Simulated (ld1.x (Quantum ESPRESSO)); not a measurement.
# A PAW potential for actinium, from input to tests

Task: generate the file, and judge it by its errors in other configurations, its logarithmic derivatives, its ghosts and its cutoff.

Method: ld1.x (Quantum ESPRESSO) 7.5, PBE, scalar-relativistic.

### 1 The design

The settings as typed:

```
element                 : actinium (Ac, Z = 89)
type                    : PAW
frozen core             : [Xe] 4f14 5d10
valence charge          : 11
reference configuration : 6s2 6p6 6d1 7s2 7p0
partial waves           : 6s (bound): rcut 2.00, rcutus 2.30 bohr; 7s (bound): rcut 2.00, rcutus 2.30 bohr; 6p (bound): rcut 2.55, rcutus 2.95 bohr; 7p (bound, empty): rcut 2.55, rcutus 2.95 bohr; 6d (bound): rcut 2.70, rcutus 3.20 bohr; 6d channel at 0.35 Ry: rcut 2.70, rcutus 3.20 bohr; 5f channel at 0.5 Ry: rcut 2.30, rcutus 2.70 bohr; 5f channel at 3.3 Ry: rcut 2.30, rcutus 2.70 bohr
local potential         : all-electron potential smoothed inside 2.95 bohr (lloc = -1)
core correction         : a·sin(br)/r model core inside 1.90 bohr
augmentation charge     : BESSEL, radius 1.95 bohr
```

The outer shells as boxes (Hund's rule for the drawing; the calculation is spin-unpolarised):

```
[Xe] core
4f [↑↓][↑↓][↑↓][↑↓][↑↓][↑↓][↑↓]
5d [↑↓][↑↓][↑↓][↑↓][↑↓]
6s [↑↓]
6p [↑↓][↑↓][↑↓]
6d [↑ ][  ][  ][  ][  ]
7s [↑↓]
7p [  ][  ][  ]
```

### 2 The generation run

Ac.in reads:

```
 &input
   title='Ac', zed=89., rel=1, dft='PBE', iswitch=3,
   config='[Rn] 5f-2 6d1 7s2 7p0',
   nld=4, rlderiv=3.50, eminld=-5.0, emaxld=5.0, deld=0.02
 /
 &inputp
   pseudotype=3, lpaw=.true., tm=.true., lloc=-1, rcloc=2.95,
   nlcc=.true., rcore=1.90,
   which_augfun='BESSEL', rmatch_augfun=1.95,
   file_pseudopw='Ac.UPF', file_wfcaegen='ae.wfc', file_wfcncgen='nc.wfc', file_beta='beta', file_chi='chi', file_wfcusgen='us.wfc'
 /
8
6S  1  0   2.00   0.00  2.00  2.30  0.0
7S  2  0   2.00   0.00  2.00  2.30  0.0
6P  2  1   6.00   0.00  2.55  2.95  0.0
7P  3  1   0.00   0.00  2.55  2.95  0.0
6D  3  2   1.00   0.00  2.70  3.20  0.0
6D  3  2   0.00   0.35  2.70  3.20  0.0
5F  4  3  -2.00   0.50  2.30  2.70  0.0
5F  4  3  -2.00   3.30  2.30  2.70  0.0
 &test
   configts(1)='6s2 6p6 6d1 7s2 7p0'
 /
```

The run is started by

```console
$ ld1.x < Ac.in > Ac.out
```

What the program wrote to Ac.out (without the banner and most projector matrices):

```text
     Program LD1 v.7.5
     --------------------------- All-electron run ----------------------------

     Ac
     scalar relativistic calculation

     atomic number is 89.00
     dft =PBE   lsd =0 sic =0 latt =0  beta=0.20 tr2=1.0E-14
     Exchange-correlation= PBE
                           (   1   4   3   4   0   0   0)
     mesh =1289 r(mesh) = 100.62127 a.u. xmin = -7.00 dx = 0.01250
     1 Ry =  13.60569312 eV, c = 137.03599908

     n l     nl                  e(Ry)          e(Ha)          e(eV)
     1 0     1S 1( 2.00)     -7873.5173     -3936.7586   -107124.6601
     2 0     2S 1( 2.00)     -1453.4931      -726.7466    -19775.7817
     2 1     2P 1( 6.00)     -1219.9261      -609.9631    -16597.9405
     3 0     3S 1( 2.00)      -362.4540      -181.2270     -4931.4373
     3 1     3P 1( 6.00)      -297.0770      -148.5385     -4041.9378
     4 0     4S 1( 2.00)       -90.0625       -45.0313     -1225.3629
     4 1     4P 1( 6.00)       -68.6904       -34.3452      -934.5801
     3 2     3D 1(10.00)      -237.6221      -118.8111     -3233.0140
     5 0     5S 1( 2.00)       -19.3143        -9.6571      -262.7838
     5 1     5P 1( 6.00)       -12.8720        -6.4360      -175.1327
     4 2     4D 1(10.00)       -46.2487       -23.1244      -629.2460
     6 0     6S 1( 2.00)        -2.9832        -1.4916       -40.5879
     5 2     5D 1(10.00)        -5.8894        -2.9447       -80.1288
     4 3     4F 1(14.00)       -22.1056       -11.0528      -300.7615
     6 1     6P 1( 6.00)        -1.4789        -0.7394       -20.1211
     6 2     6D 1( 1.00)        -0.1655        -0.0828        -2.2521
     7 0     7S 1( 2.00)        -0.2899        -0.1450        -3.9448
     7 1     7P 1( 0.00)        -0.0870        -0.0435        -1.1843

     final scf error:  8.0E-15 reached in  30 iterations

     Etot =  -51407.762214 Ry,  -25703.881107 Ha, -699438.236825 eV

     Ekin =   59735.427838 Ry,   29867.713919 Ha,  812741.899736 eV
     Encl = -129524.662602 Ry,  -64762.331301 Ha,-1762272.811218 eV
     Eh   =   19271.067127 Ry,    9635.533563 Ha,  262196.225477 eV
     Exc  =    -889.594577 Ry,    -444.797289 Ha,  -12103.550820 eV

     normalization and overlap integrals

     s(1S/1S) =  1.000000  <r> =   0.0143  <r2> =    0.0003  r(max) =   0.0086
     s(2S/2S) =  1.000000  <r> =   0.0602  <r2> =    0.0043  r(max) =   0.0510
     s(2P/2P) =  1.000000  <r> =   0.0556  <r2> =    0.0038  r(max) =   0.0428
     s(3S/3S) =  1.000000  <r> =   0.1552  <r2> =    0.0276  r(max) =   0.1439
     s(3P/3P) =  1.000000  <r> =   0.1588  <r2> =    0.0293  r(max) =   0.1457
     s(4S/4S) =  1.000000  <r> =   0.3376  <r2> =    0.1286  r(max) =   0.3203
     s(4P/4P) =  1.000000  <r> =   0.3625  <r2> =    0.1492  r(max) =   0.3409
     s(3D/3D) =  1.000000  <r> =   0.1442  <r2> =    0.0243  r(max) =   0.1193
     s(5S/5S) =  1.000000  <r> =   0.7140  <r2> =    0.5696  r(max) =   0.6780
     s(5P/5P) =  1.000000  <r> =   0.8047  <r2> =    0.7266  r(max) =   0.7493
     s(4D/4D) =  1.000000  <r> =   0.3773  <r2> =    0.1639  r(max) =   0.3452
     s(6S/6S) =  1.000000  <r> =   1.5994  <r2> =    2.8576  r(max) =   1.4533
     s(5D/5D) =  1.000000  <r> =   0.9607  <r2> =    1.0495  r(max) =   0.8597
     s(4F/4F) =  1.000000  <r> =   0.3787  <r2> =    0.1688  r(max) =   0.3009
     s(6P/6P) =  1.000000  <r> =   1.9756  <r2> =    4.3956  r(max) =   1.7531
     s(6D/6D) =  1.000000  <r> =   3.5567  <r2> =   15.1206  r(max) =   2.6482
     s(7S/7S) =  1.000000  <r> =   4.3386  <r2> =   21.2421  r(max) =   3.7579
     s(7P/7P) =  1.000000  <r> =   6.3304  <r2> =   45.8454  r(max) =   5.2011

     ------------------------ End of All-electron run ------------------------

     --------------------- Generating PAW atomic setup --------------------

      Generating local potential from pseudized AE potential:
      Matching radius rcloc =   2.9500

      Local pseudo, rcloc= 2.963 Estimated cut-off energy=     2.85 Ry

      Computing core charge for nlcc:

       r > 1.91 : true rho core
       r < 1.91 : rho core = a sin(br)/r    a=   0.95  b=   1.48

      Integrated core pseudo-charge :   1.43
      Wfc-us  6S rcutus= 2.308  Estimated cut-off energy=    10.18 Ry
      Wfc-us  7S rcutus= 2.308  Estimated cut-off energy=    19.73 Ry
      Wfc-us  6P rcutus= 2.963  Estimated cut-off energy=     9.72 Ry
      Wfc-us  7P rcutus= 2.963  Estimated cut-off energy=    17.68 Ry
      Wfc-us  6D rcutus= 3.194  Estimated cut-off energy=    11.08 Ry
      Wfc-us  6D rcutus= 3.194  Estimated cut-off energy=    12.83 Ry
      Wfc-us  5F rcutus= 2.681  Estimated cut-off energy=    33.03 Ry
      Wfc-us  5F rcutus= 2.681  Estimated cut-off energy=    22.36 Ry

     Required augmentation: BESSEL   radius:    1.950000
     Suggested rho cutoff for augmentation:  40.17 Ry

     Estimated PAW energy = -937.452346 Ryd

     The PAW screened D coefficients
     4.09854     1.50185     0.00000     0.00000     0.00000     0.00000
     0.00000     0.00000
     1.50185     0.53570     0.00000     0.00000     0.00000     0.00000
     0.00000     0.00000
     0.00000     0.00000     0.28410     0.37192     0.00000     0.00000
     0.00000     0.00000
     0.00000     0.00000     0.37192     0.12958     0.00000     0.00000
     0.00000     0.00000
     0.00000     0.00000     0.00000     0.00000     0.09887     0.08440
     0.00000     0.00000
     0.00000     0.00000     0.00000     0.00000     0.08440     0.07569
     0.00000     0.00000
     0.00000     0.00000     0.00000     0.00000     0.00000     0.00000
    -0.31439     0.29173
     0.00000     0.00000     0.00000     0.00000     0.00000     0.00000
     0.29173     0.44203

     The PAW descreened D coefficients (US)
    -0.54102    -0.20460     0.00000     0.00000     0.00000     0.00000
     0.00000     0.00000
    -0.20460    -0.12523     0.00000     0.00000     0.00000     0.00000
     0.00000     0.00000
     0.00000     0.00000     0.22488    -0.44164     0.00000     0.00000
     0.00000     0.00000
     0.00000     0.00000    -0.44164    -0.43810     0.00000     0.00000
     0.00000     0.00000
     0.00000     0.00000     0.00000     0.00000     0.01575     0.04334
     0.00000     0.00000
     0.00000     0.00000     0.00000     0.00000     0.04334     0.06339
     0.00000     0.00000
     0.00000     0.00000     0.00000     0.00000     0.00000     0.00000
     0.75349     1.43448
     0.00000     0.00000     0.00000     0.00000     0.00000     0.00000
     1.43448     0.93021

     ------------------- End of pseudopotential generation -------------------

     [... the all-electron block is printed once more ...]


     Computing logarithmic derivative in   3.50831
     Computing logarithmic derivative in   3.50831
     Computing the partial wave expansion
     R is outside the sphere for l=    0 j= 0.00
     R is outside the sphere for l=    0 j= 0.00
     R is outside the sphere for l=    1 j= 0.00
     R is outside the sphere for l=    1 j= 0.00
     R is outside the sphere for l=    2 j= 0.00
     R is outside the sphere for l=    2 j= 0.00
     R is outside the sphere for l=    3 j= 0.00
     R is outside the sphere for l=    3 j= 0.00

     ---------------------- Testing the pseudopotential ----------------------

     Ac
     scalar relativistic calculation

     atomic number is 89.00   valence charge is 11.00
     dft = SLA  PW   PBX  PBC   lsd =0 sic =0 latt =0  beta=0.20 tr2=1.0E-14
     mesh =1289 r(mesh) = 100.62127 xmin = -7.00 dx = 0.01250

     n l     nl             e AE (Ry)        e PS (Ry)    De AE-PS (Ry)
     1 0     6S   1( 2.00)       -2.98315       -2.98301       -0.00014
     2 1     6P   1( 6.00)       -1.47887       -1.47880       -0.00008
     3 2     6D   1( 1.00)       -0.16552       -0.16551       -0.00002
     2 0     7S   1( 2.00)       -0.28994       -0.28992       -0.00002
     3 1     7P   1( 0.00)       -0.08705       -0.08705        0.00000

     eps = 6.1E-15  iter =  6

     Etot =  -51407.762214 Ry,  -25703.881107 Ha, -699438.236825 eV
     Etotps =  -937.452341 Ry,    -468.726171 Ha,  -12754.688873 eV

     Ekin =     122.064807 Ry,      61.032403 Ha,    1660.776298 eV
     Encl =    -215.854645 Ry,    -107.927323 Ha,   -2936.852064 eV
     Ehrt =      45.932259 Ry,      22.966129 Ha,     624.940215 eV
     Ecxc =    -889.594761 Ry,    -444.797381 Ha,  -12103.553323 eV
     (Ecc =      -0.933465 Ry,      -0.466732 Ha,     -12.700435 eV)

     ---------------------- End of pseudopotential test ----------------------
```

It took 5.2 s on 1 thread of Intel Xeon Platinum 8488C, shared host. (Generation and the later configuration tests together.)

Partial waves on a coarse radial grid (AE all-electron, PS pseudo):

| r (bohr) | 6d AE | 6d PS | 7p AE | 7p PS |
| --- | --- | --- | --- | --- |
| 0.160 | -0.0052 | 0.0008 | 0.0216 | -0.0147 |
| 0.320 | 0.1450 | 0.0059 | -0.0685 | -0.0562 |
| 0.480 | -0.0587 | 0.0193 | 0.0590 | -0.1178 |
| 0.640 | -0.2238 | 0.0436 | 0.1175 | -0.1894 |
| 0.800 | -0.2467 | 0.0800 | 0.0720 | -0.2598 |
| 0.960 | -0.1679 | 0.1281 | -0.0169 | -0.3181 |
| 1.120 | -0.0428 | 0.1860 | -0.1018 | -0.3560 |
| 1.280 | 0.0914 | 0.2502 | -0.1615 | -0.3688 |
| 1.440 | 0.2152 | 0.3169 | -0.1914 | -0.3555 |
| 1.600 | 0.3202 | 0.3816 | -0.1945 | -0.3193 |
| 1.760 | 0.4040 | 0.4403 | -0.1765 | -0.2658 |
| 1.920 | 0.4675 | 0.4898 | -0.1433 | -0.2019 |
| 2.080 | 0.5129 | 0.5281 | -0.1002 | -0.1342 |
| 2.240 | 0.5430 | 0.5545 | -0.0514 | -0.0680 |
| 2.400 | 0.5608 | 0.5695 | -0.0002 | -0.0064 |
| 2.560 | 0.5689 | 0.5748 | 0.0510 | 0.0496 |
| 2.720 | 0.5694 | 0.5727 | 0.1007 | 0.1006 |
| 2.880 | 0.5642 | 0.5654 | 0.1479 | 0.1479 |
| 3.040 | 0.5547 | 0.5549 | 0.1918 | 0.1918 |
| 3.200 | 0.5422 | 0.5422 | 0.2322 | 0.2322 |
| 3.360 | 0.5275 | 0.5275 | 0.2689 | 0.2689 |
| 3.520 | 0.5111 | 0.5111 | 0.3017 | 0.3017 |
| 3.680 | 0.4937 | 0.4937 | 0.3309 | 0.3309 |
| 3.840 | 0.4754 | 0.4754 | 0.3563 | 0.3563 |
| 4.000 | 0.4568 | 0.4568 | 0.3783 | 0.3783 |
| 4.160 | 0.4378 | 0.4378 | 0.3968 | 0.3968 |

[end of part 1 of 2]
